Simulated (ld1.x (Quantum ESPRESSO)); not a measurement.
**An RRKJ potential for potassium, from input to tests**

Task: generate the file, and judge it by its errors in other configurations, its logarithmic derivatives, its ghosts and its cutoff.

Program: ld1.x (Quantum ESPRESSO) 7.5. Reference atom: PBE, scalar-relativistic, spherical and spin-unpolarised. All values are calculated.

## (1) Settings

Typed settings, in words:

```json
{"element": "potassium (K, Z = 19)", "type": "norm-conserving RRKJ (Kleinman–Bylander form)", "frozen core": "[Ar]", "valence charge": "1", "reference configuration": "3d0 4s0.5 4p0 (charge +0.5)", "partial waves": "4p (bound, empty): rc 1.80 bohr; 3d (bound, empty): rc 3.40 bohr; 4s (bound): rc 3.00 bohr", "local potential": "the s channel", "core correction": "a·sin(br)/r model core inside 1.40 bohr"}
```

An earlier all-electron run gives the scale for the radii.

All-electron outer shells of the reference configuration (PBE, scalar-relativistic, ld1.x):

| shell | level (eV) | outermost node (bohr) | outermost maximum (bohr) |
| --- | --- | --- | --- |
| 3s | -38.16 | 0.48 | 1.08 |
| 3p | -21.62 | 0.45 | 1.15 |
| 4s | -4.28 | 1.58 | 3.78 |
| 4p | -2.39 | 1.85 | 5.11 |
| 3d | -1.53 | – | 2.98 |

## (2) Generating the potential

Input file K.in:

```
 &input
   title='K', zed=19., rel=1, dft='PBE', iswitch=3,
   config='[Ar] 3d0 4s0.5 4p0',
   nld=3, rlderiv=3.70, eminld=-2.0, emaxld=5.0, deld=0.02
 /
 &inputp
   pseudotype=2, tm=.false., lloc=0,
   nlcc=.true., rcore=1.40,
   file_pseudopw='K.UPF', file_wfcaegen='ae.wfc', file_wfcncgen='nc.wfc', file_beta='beta', file_chi='chi'
 /
3
4P  2  1   0.00   0.00  1.80  1.80  0.0
3D  3  2   0.00   0.00  3.40  3.40  0.0
4S  1  0   0.50   0.00  3.00  3.00  0.0
 &test
   configts(1)='3d0 4s0.5 4p0'
 /
```

Run with:

```bash
$ ld1.x < K.in > K.out
```

The output, K.out (without the banner and most projector matrices):

```text
     Program LD1 v.7.5
     --------------------------- All-electron run ----------------------------

     K
     scalar relativistic calculation

     atomic number is 19.00
     dft =PBE   lsd =0 sic =0 latt =0  beta=0.20 tr2=1.0E-14
     Exchange-correlation= PBE
                           (   1   4   3   4   0   0   0)
     mesh =1165 r(mesh) = 100.03909 a.u. xmin = -7.00 dx = 0.01250
     1 Ry =  13.60569312 eV, c = 137.03599908

     n l     nl                  e(Ry)          e(Ha)          e(eV)
     1 0     1S 1( 2.00)      -259.0901      -129.5451     -3525.1005
     2 0     2S 1( 2.00)       -26.1838       -13.0919      -356.2482
     2 1     2P 1( 6.00)       -20.7973       -10.3987      -282.9619
     3 0     3S 1( 2.00)        -2.8050        -1.4025       -38.1635
     3 1     3P 1( 6.00)        -1.5892        -0.7946       -21.6217
     3 2     3D 1( 0.00)        -0.1124        -0.0562        -1.5288
     4 0     4S 1( 0.50)        -0.3148        -0.1574        -4.2835
     4 1     4P 1( 0.00)        -0.1755        -0.0878        -2.3878

     final scf error:  2.0E-15 reached in  24 iterations

     Etot =   -1204.054743 Ry,    -602.027371 Ha,  -16381.999332 eV

     Ekin =    1211.282903 Ry,     605.641451 Ha,   16480.343460 eV
     Encl =   -2861.712451 Ry,   -1430.856225 Ha,  -38935.581409 eV
     Eh   =     512.981599 Ry,     256.490800 Ha,    6979.470216 eV
     Exc  =     -66.606794 Ry,     -33.303397 Ha,    -906.231598 eV

     normalization and overlap integrals

     s(1S/1S) =  1.000000  <r> =   0.0811  <r2> =    0.0088  r(max) =   0.0533
     s(2S/2S) =  1.000000  <r> =   0.3876  <r2> =    0.1781  r(max) =   0.3184
     s(2P/2P) =  1.000000  <r> =   0.3505  <r2> =    0.1524  r(max) =   0.2640
     s(3S/3S) =  1.000000  <r> =   1.2680  <r2> =    1.8623  r(max) =   1.0839
     s(3P/3P) =  1.000000  <r> =   1.4321  <r2> =    2.4381  r(max) =   1.1538
     s(3D/3D) =  1.000000  <r> =   4.9736  <r2> =   33.3423  r(max) =   2.9834
     s(4S/4S) =  1.000000  <r> =   4.5475  <r2> =   23.7311  r(max) =   3.7832
     s(4P/4P) =  1.000000  <r> =   6.0771  <r2> =   42.3770  r(max) =   5.1067

     ------------------------ End of All-electron run ------------------------

     --------------------- Generating NC pseudopotential ---------------------

      Generating local pot.: lloc=0, matching radius rcloc =   3.0000

      Computing core charge for nlcc:

       r > 1.41 : true rho core
       r < 1.41 : rho core = a sin(br)/r    a=   5.78  b=   1.68

      Integrated core pseudo-charge :   8.28

      Wfc   4P  rcut= 1.787  Estimated cut-off energy=       69.67 Ry
      This function has    0 nodes for 0 < r <    1.787

      Wfc   3D  rcut= 3.423  Estimated cut-off energy=       19.60 Ry
      This function has    0 nodes for 0 < r <    3.423

     ------------------- End of pseudopotential generation -------------------

     [... the all-electron block is printed once more ...]


     Computing logarithmic derivative in   3.71296
     Message from routine compute phi:
     negative determinant

      ld=  -0.077101 f2ae  0.086724 faenor  0.463766

       Warning: n=2, l=1 expected 0 nodes, found 1
       Setting wfc to zero for this iteration
       (This warning will only be printed once per wavefunction)

     Computing logarithmic derivative in   3.71296
     Computing the partial wave expansion
       no projector for channel:   0
     R is outside the sphere for l=    1 j= 0.00
     R is outside the sphere for l=    2 j= 0.00

     ---------------------- Testing the pseudopotential ----------------------

     K
     scalar relativistic calculation

     atomic number is 19.00   valence charge is  1.00
     dft =PBE   lsd =0 sic =0 latt =0  beta=0.20 tr2=1.0E-14
     mesh =1165 r(mesh) = 100.03909 xmin = -7.00 dx = 0.01250

     n l     nl             e AE (Ry)        e PS (Ry)    De AE-PS (Ry)
     3 2     3D   1( 0.00)       -0.11236       -0.11236       -0.00000
     1 0     4S   1( 0.50)       -0.31483       -0.31483       -0.00000
     2 1     4P   1( 0.00)       -0.17550       -0.17550        0.00000

     eps = 5.2E-35  iter =  1

     Etot =   -1204.054743 Ry,    -602.027371 Ha,  -16381.999332 eV
     Etotps =    -8.946083 Ry,      -4.473041 Ha,    -121.717654 eV

     Ekin =       0.060794 Ry,       0.030397 Ha,       0.827151 eV
     Encl =      -0.186033 Ry,      -0.093016 Ha,      -2.531105 eV
     Ehrt =       0.049516 Ry,       0.024758 Ha,       0.673699 eV
     Ecxc =      -8.870360 Ry,      -4.435180 Ha,    -120.687399 eV
     (Ecc =      -8.749253 Ry,      -4.374626 Ha,    -119.039647 eV)

     ---------------------- End of pseudopotential test ----------------------
```

It took 1.6 s on 1 thread of Intel Xeon 6975P-C, shared host. (Generation and the later configuration tests together.)

Partial waves on a coarse radial grid (AE all-electron, PS pseudo):

```
r (bohr)    4s AE   4s PS
   0.170   0.0838  0.0135
   0.340   0.1021  0.0273
   0.510  -0.0351  0.0417
   0.680  -0.1576  0.0569
   0.850  -0.2167  0.0732
   1.020  -0.2153  0.0911
   1.190  -0.1713  0.1109
   1.360  -0.1025  0.1333
   1.530  -0.0227  0.1586
   1.700   0.0593  0.1876
   1.870   0.1378  0.2204
   2.040   0.2098  0.2571
   2.210   0.2739  0.2969
   2.380   0.3294  0.3383
   2.550   0.3765  0.3789
   2.720   0.4155  0.4159
   2.890   0.4470  0.4470
   3.060   0.4716  0.4716
   3.230   0.4898  0.4898
   3.400   0.5024  0.5024
   3.570   0.5099  0.5099
   3.740   0.5132  0.5132
   3.910   0.5128  0.5128
   4.080   0.5092  0.5092
   4.250   0.5028  0.5028
   4.420   0.4940  0.4940
```

## (3) Transferability test

Input file K.test.in:

```
 &input
   title='K', zed=19., rel=1, dft='PBE', iswitch=2,
   config='[Ar] 3d0 4s0.5 4p0'
 /
 &test
   file_pseudo='K.UPF', nconf=5,
   configts(1)='3d0 4s0.5 4p0',
   configts(2)='3d0 4s1 4p0',
   configts(3)='3d0 4s0 4p1',
   configts(4)='3d1 4s0 4p0',
   configts(5)='3d0.5 4s0.5 4p0'
 /
```

Run with:

```bash
$ ld1.x < K.test.in > K.test.out
```

K.test.out, the pseudopotential blocks, each with the warnings that came before it:

```text
     Warning: n=2, l=1 expected 0 nodes, found 1
     ---------------------- Testing the pseudopotential ----------------------

     K
     scalar relativistic calculation

     atomic number is 19.00   valence charge is  1.00
     dft =PBE   lsd =0 sic =0 latt =0  beta=0.20 tr2=1.0E-14
     mesh =1165 r(mesh) = 100.03909 xmin = -7.00 dx = 0.01250

     n l     nl             e AE (Ry)        e PS (Ry)    De AE-PS (Ry)
     3 2     3D   1( 0.00)       -0.11236       -0.11236       -0.00000
     1 0     4S   1( 0.50)       -0.31483       -0.31483       -0.00000
     2 1     4P   1( 0.00)       -0.17550       -0.17550        0.00000

     eps = 7.6E-15  iter =  6

     Etot =   -1204.054743 Ry,    -602.027371 Ha,  -16381.999332 eV
     Etotps =    -8.946083 Ry,      -4.473041 Ha,    -121.717654 eV

     Ekin =       0.060794 Ry,       0.030397 Ha,       0.827151 eV
     Encl =      -0.186033 Ry,      -0.093016 Ha,      -2.531105 eV
     Ehrt =       0.049516 Ry,       0.024758 Ha,       0.673699 eV
     Ecxc =      -8.870360 Ry,      -4.435180 Ha,    -120.687399 eV
     (Ecc =      -8.749253 Ry,      -4.374626 Ha,    -119.039647 eV)

     ---------------------- End of pseudopotential test ----------------------

     ---------------------- Testing the pseudopotential ----------------------

     K
     [...]
     n l     nl             e AE (Ry)        e PS (Ry)    De AE-PS (Ry)
     3 2     3D   1( 0.00)        0.00000        0.00000        0.00000
     1 0     4S   1( 1.00)       -0.17044       -0.17038       -0.00006
     2 1     4P   1( 0.00)       -0.05913       -0.05913        0.00000

     eps = 2.3E-15  iter =  9

     Etot =   -1204.175386 Ry,    -602.087693 Ha,  -16383.640768 eV
     Etotps =    -9.066687 Ry,      -4.533344 Ha,    -123.358563 eV
     dEtot_ae =      -0.120643 Ry
     dEtot_ps =      -0.120605 Ry,   Delta E=      -0.000039 Ry

     [...]
     ---------------------- End of pseudopotential test ----------------------

     BEWARE! Errors in PS-KS equations
     Warning: n=3, l=2 expected 0 nodes, found 1
     ---------------------- Testing the pseudopotential ----------------------

     K
     [...]
     n l     nl             e AE (Ry)        e PS (Ry)    De AE-PS (Ry)
     3 2     3D   1( 0.00)       -0.03349       -0.03349        0.00000
     1 0     4S   1( 0.00)       -0.21941       -0.14775       -0.07166  !
     2 1     4P   1( 1.00)       -0.10196       -0.10196        0.00000

     eps = 4.3E-30  iter =  3

     Etot =   -1204.061261 Ry,    -602.030630 Ha,  -16382.088016 eV
     Etotps =    -8.851217 Ry,      -4.425609 Ha,    -120.426943 eV
     dEtot_ae =      -0.006518 Ry
     dEtot_ps =       0.094865 Ry,   Delta E=      -0.101384 Ry

     [...]
     ---------------------- End of pseudopotential test ----------------------

     ---------------------- Testing the pseudopotential ----------------------

     K
     [...]
     n l     nl             e AE (Ry)        e PS (Ry)    De AE-PS (Ry)
     3 2     3D   1( 1.00)       -0.04608       -0.04605       -0.00003
     1 0     4S   1( 0.00)       -0.22758       -0.22752       -0.00006
     2 1     4P   1( 0.00)       -0.10951       -0.10951        0.00000

     eps = 3.4E-15  iter = 13

     Etot =   -1203.994835 Ry,    -601.997417 Ha,  -16381.184246 eV
     Etotps =    -8.886135 Ry,      -4.443067 Ha,    -120.902021 eV
     dEtot_ae =       0.059908 Ry
     dEtot_ps =       0.059948 Ry,   Delta E=      -0.000040 Ry

     [...]
     ---------------------- End of pseudopotential test ----------------------

     ---------------------- Testing the pseudopotential ----------------------

     K
     [...]
     n l     nl             e AE (Ry)        e PS (Ry)    De AE-PS (Ry)
     3 2     3D   1( 0.50)       -0.02812       -0.02813        0.00001
     1 0     4S   1( 0.50)       -0.21090       -0.21090       -0.00000
     2 1     4P   1( 0.00)       -0.09235       -0.09235        0.00000

     eps = 3.8E-15  iter = 12

     Etot =   -1204.085878 Ry,    -602.042939 Ha,  -16382.422956 eV
     Etotps =    -8.977183 Ry,      -4.488592 Ha,    -122.140802 eV
     dEtot_ae =      -0.031136 Ry
     dEtot_ps =      -0.031101 Ry,   Delta E=      -0.000035 Ry

     [...]
     ---------------------- End of pseudopotential test ----------------------
```

1 test gave no usable energy difference (3d0 4s0 4p1).

Excitation and ionisation energies from 3d0 4s0.5 4p0, with the error of the potential.

```csv
valence configuration,charge,ΔE all-electron (eV),error AE − PS (meV)
3d0 4s1 4p0,0,-1.641,-0.5
3d1 4s0 4p0,0,0.815,-0.5
3d0.5 4s0.5 4p0,0,-0.424,-0.5
```

## (4) Scattering by logarithmic derivatives

Taken from the files of the generation run. The phase is arctan(r·u′/u) with u = r·R, unwrapped, with energies in Ry. A pole is an energy at which the radial function vanishes at the test radius. The pseudo phase is shifted by a multiple of π to meet the all-electron one at the reference energy. Levels narrower than the energy grid can be missing from the poles. The last column is the largest difference on the grid between −1 and +1 Ry.

| channel | radius (bohr) | reference (Ry) | poles AE | poles PS | window around the reference with phases within 0.05 rad (Ry) | largest difference near zero (rad) |
| --- | --- | --- | --- | --- | --- | --- |
| s | 3.71 | -0.31 | 0.82 | 0.69, 2.84 | below 0.9 | 0.046 |
| p | 3.71 | -0.18 | -1.56, 1.40 | -0.62, 1.71 | -0.5 to 0.1 | 3.061 |
| d | 3.71 | -0.11 | 0.20, 2.41 | 0.24, 4.04 | below 0.3 | 0.411 |

Phases (rad) along the scan:

```
E (Ry)    p AE    p PS    d AE    d PS
 -2.00   1.342   1.357   1.376   1.377
 -1.52  -1.699   1.317   1.345   1.347
 -1.04  -1.852   1.242   1.292   1.296
 -0.56  -1.991  -1.898   1.163   1.170
 -0.08  -2.509  -2.504  -0.411  -0.408
  0.40  -4.159  -4.075  -1.753  -1.687
  0.88  -4.573  -4.521  -2.342  -1.931
  1.36  -4.704  -4.656  -4.226  -2.558
  1.84  -4.789  -4.729  -4.581  -4.054
  2.32  -4.883  -4.787  -4.697  -4.456
  2.80  -5.082  -4.851  -4.775  -4.584
  3.28  -6.263  -4.955  -4.867  -4.650
  3.76  -7.505  -5.240  -5.083  -4.692
  4.24  -7.702  -6.744  -6.677  -4.726
  4.72  -7.779  -7.527  -7.591  -4.756
```

## (5) Cutoff and ghost test in a Bessel basis

A separate test, outside the generator: the pseudo-atom's Hamiltonian at the reference potential is diagonalised in spherical Bessel functions j_l(qr) that vanish at 20 bohr, with q² up to the cutoff.

All-electron valence levels (Ry): 4p -0.1755, 3d -0.1124, 4s -0.3148. The lowest levels of each channel (Ry) by cutoff; the last column sums, over occupied levels, occupation times the distance from the level at 400 Ry. A positive value at high cutoff is not a bound level.

```
cutoff (Ry)     p #1     p #2     d #1     s #1    f #1  Σ f·Δε (mRy)
          6  -0.1974  -0.0383  -0.0784  -0.3135  0.0143           0.6
          8  -0.2041  -0.0438  -0.0957  -0.3145  0.0143           0.1
         10  -0.2473  -0.1022  -0.1072  -0.3147  0.0143           0.1
        400  -0.6349  -0.1755  -0.1123  -0.3148  0.0143           0.0
```

The sum stays within 10 mRy from 6 Ry or less and within 1 mRy from 6 Ry or less. The sum leaves out empty levels, which can need more. Ghost test: ghost state, bound below the all-electron valence or empty levels of the same l: p at -8.6 eV.

## (6) Results

| quantity | value |
| --- | --- |
| cutoffs for 10 and 1 mRy, occupied levels | 6 Ry or less and 6 Ry or less |
| bound ghosts | p at -8.64 eV |
| largest test error (AE − PS) | -0.5 meV, for 3d1 4s0 4p0 (1 test unsolved) |
| largest phase difference near zero energy, channels read | 3.061 rad |

It has a bound ghost (p), a state that the atom doesn't have, and that rules the file out. The worst unpolarised test, 3d1 4s0 4p0, is off by 0.5 meV on 0.8 eV; by total energies transferability rates as very good where solved. Atomic tests can pass in spite of a ghost, since they solve only for the levels asked. Of the tests 1 gave no usable energy difference, which is a warning in itself. The potential is soft on the atom at that tolerance: the looser tolerance needs 6 Ry or less. That counts occupied waves only; other projectors can need more. Of the channels read, p scatters worst near zero energy, by up to 3.06 rad. A step near π is an extra or missing state, not a misfit of shape. The pseudo curves have a pole with no partner nearby in the atom's: p at -0.62 Ry. These are tests on the free atom; a crystal test is still owed.
